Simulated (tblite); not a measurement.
# GFN2-xTB (GB ε = 46.7, born kernel still) run of SiH3Br (SMILES [SiH3]Br)

Aim: the vertical ionisation energy of SiH3Br at GFN2-xTB (GB ε = 46.7, born kernel still), from 2 runs. 

Program for the calculation: tblite 0.8.0.

5 further runs of the same task are left out: 5 set aside as unsound or not needed.

### Step 1. The structure to begin with

The species is SiH3Br (5 atoms), meant as a singlet with charge 0. As SMILES, `[SiH3]Br`. Geometry: a rough force-field guess.

Bond lengths: Si1–Br2 2.148 Å, Si1–H3 1.513 Å, Si1–H4 1.460 Å, Si1–H5 1.526 Å. Angles: Br2–Si1–H3 112.9°, Br2–Si1–H4 110.1°, Br2–Si1–H5 110.7°, H3–Si1–H4 109.9°, H3–Si1–H5 106.7°, H4–Si1–H5 106.2°.

### Step 2. A single-point energy at GFN2-xTB (GB ε = 46.7, born kernel still)

Contents of xtb_job.py:

```python
# GFN2-xTB single point
import json
import numpy as np
from tblite.interface import Calculator

symbols = ["Si", "Br", "H", "H", "H"]
numbers = np.array([14, 35, 1, 1, 1])
positions = np.array([  # bohr
    [-0.175367, 0.000378, -0.053479],
    [3.506954, -1.372697, 0.960359],
    [-2.063014, -0.189351, 2.086825],
    [-1.117962, -1.358713, -2.261813],
    [-0.056314, 2.781110, -0.810126],
])

calculator = Calculator("GFN2-xTB", numbers, positions, charge=0, uhf=0)
calculator.set("verbosity", 0)
calculator.add("gb-solvation", 46.7, "still")
result = calculator.singlepoint()

print(f"E(total): {result.get('energy') * 27.211386:.8f} eV")
eps = np.atleast_2d(result.get("orbital-energies")) * 27.211386
occ = np.atleast_2d(result.get("orbital-occupations"))
filled = occ.sum(axis=0) if eps.shape[0] == 1 else occ[0]
homo = np.nonzero(filled > 0.5)[0].max()
print("  MO   occupation   energy/eV")
for i in range(max(0, homo - 4), min(eps.shape[1], homo + 5)):
    print(f"{i + 1:4d} {filled[i]:10.4f} {eps[0, i]:12.4f}")
mu = result.get("dipole") * 2.541746
print(f"Dipole moment: {np.linalg.norm(mu):.4f} D, components " + " ".join(f"{c:.4f}" for c in mu))
q = result.get("charges")
print("Charges:", " ".join(f"{s}{i + 1}={c:+.4f}" for i, (s, c) in enumerate(zip(symbols, q))))
out = {k: np.asarray(result.get(k)).tolist() for k in ("energy", "gradient", "charges", "dipole", "orbital-energies", "orbital-occupations")}
out.update(symbols=symbols, positions=(positions * 0.529177210903).tolist())
json.dump(out, open("results.json", "w"))
```

Started as:

```console
$ python xtb_job.py
```

Standard output:

```text
E(total): -201.06517534 eV
  MO   occupation   energy/eV
   3     2.0000     -12.6408
   4     2.0000     -12.4775
   5     2.0000     -12.3879
   6     2.0000     -11.7400
   7     2.0000     -11.7002
   8     0.0000      -5.5180
   9     0.0000      -5.4615
  10     0.0000      -5.2341
  11     0.0000      -2.3703
Dipole moment: 4.2871 D, components -3.9642 1.2488 -1.0515
Charges: Si1=+0.5128 Br2=-0.1986 H3=-0.1033 H4=-0.0933 H5=-0.1176
```

It took 0.16 s on 1 thread of Intel Xeon 6975P-C (Granite Rapids), shared host.

### Step 3. The doublet cation

Contents of xtb_job.py:

```python
import json
import numpy as np
from tblite.interface import Calculator

symbols = ["Si", "Br", "H", "H", "H"]
numbers = np.array([14, 35, 1, 1, 1])
positions = np.array([  # bohr
    [-0.175367, 0.000378, -0.053479],
    [3.506954, -1.372697, 0.960359],
    [-2.063014, -0.189351, 2.086825],
    [-1.117962, -1.358713, -2.261813],
    [-0.056314, 2.781110, -0.810126],
])

xtb = Calculator("GFN2-xTB", numbers, positions, charge=1, uhf=1)
xtb.set("verbosity", 0)
xtb.add("gb-solvation", 46.7, "still")
wfn = xtb.singlepoint()

print(f"E(total): {wfn.get('energy'):.8f} Eh")
eps = np.atleast_2d(wfn.get("orbital-energies")) * 27.211386
occ = np.atleast_2d(wfn.get("orbital-occupations"))
filled = occ.sum(axis=0) if eps.shape[0] == 1 else occ[0]
homo = np.nonzero(filled > 0.5)[0].max()
print(f"HOMO {eps[0, homo]:.4f} eV")
if homo + 1 < eps.shape[1]:
    print(f"LUMO {eps[0, homo + 1]:.4f} eV, gap {eps[0, homo + 1] - eps[0, homo]:.4f} eV")
mu = wfn.get("dipole") * 2.541746
print(f"Dipole moment: {np.linalg.norm(mu):.4f} D, components " + " ".join(f"{c:.4f}" for c in mu))
q = wfn.get("charges")
print("Charges:", " ".join(f"{s}{i + 1}={c:+.4f}" for i, (s, c) in enumerate(zip(symbols, q))))
out = {k: np.asarray(wfn.get(k)).tolist() for k in ("energy", "gradient", "charges", "dipole", "orbital-energies", "orbital-occupations")}
out.update(symbols=symbols, positions=(positions * 0.529177210903).tolist())
json.dump(out, open("results.json", "w"))
```

Started as:

```console
$ python xtb_job.py
```

Standard output:

```text
E(total): -6.94582951 Eh
HOMO -12.4832 eV
LUMO -6.6697 eV, gap 5.8135 eV
Dipole moment: 1.0250 D, components -0.9041 0.4106 -0.2543
Charges: Si1=+0.5912 Br2=-0.0243 H3=+0.1391 H4=+0.1291 H5=+0.1650
```

Run time: 0.14 s. Hardware: 1 thread of Intel Xeon 6975P-C (Granite Rapids), shared host.

### Step 4. Outcome

Level: GFN2-xTB (GB ε = 46.7, born kernel still).

| quantity | value |
| --- | --- |
| singlet SiH3Br: total energy | -7.38901 Eh |
| singlet SiH3Br: dipole moment | 4.29 D |
| singlet SiH3Br: HOMO energy | -11.70 eV |
| singlet SiH3Br: LUMO energy | -5.52 eV |
| singlet SiH3Br: HOMO–LUMO gap | 6.18 eV |
| singlet SiH3Br: largest force on an atom | 2.695 eV/Å |
| doublet cation: total energy | -6.94583 Eh |
| doublet cation: HOMO energy (as the program lists it) | -12.48 eV |
| doublet cation: LUMO energy (as the program lists it) | -6.67 eV |
| doublet cation: largest force on an atom | 2.796 eV/Å |
| vertical ionisation energy (to the doublet cation) | 12.060 eV |

Removing an electron at fixed nuclei costs 12.06 eV (278 kcal/mol). The largest force (singlet SiH3Br) is 2.69 eV/Å: the shape isn't a stationary point for this species at this level. The continuum is in equilibrium with both charges, so this lies below a true vertical value in solution, where the slow polarisation stays frozen. No empirical shift is applied, and without it xTB methods put this difference several eV too high. Mulliken charges (singlet SiH3Br) run from -0.20 on Br2 to +0.51 on Si1. Mulliken charges (doublet cation) run from -0.02 on Br2 to +0.59 on Si1.
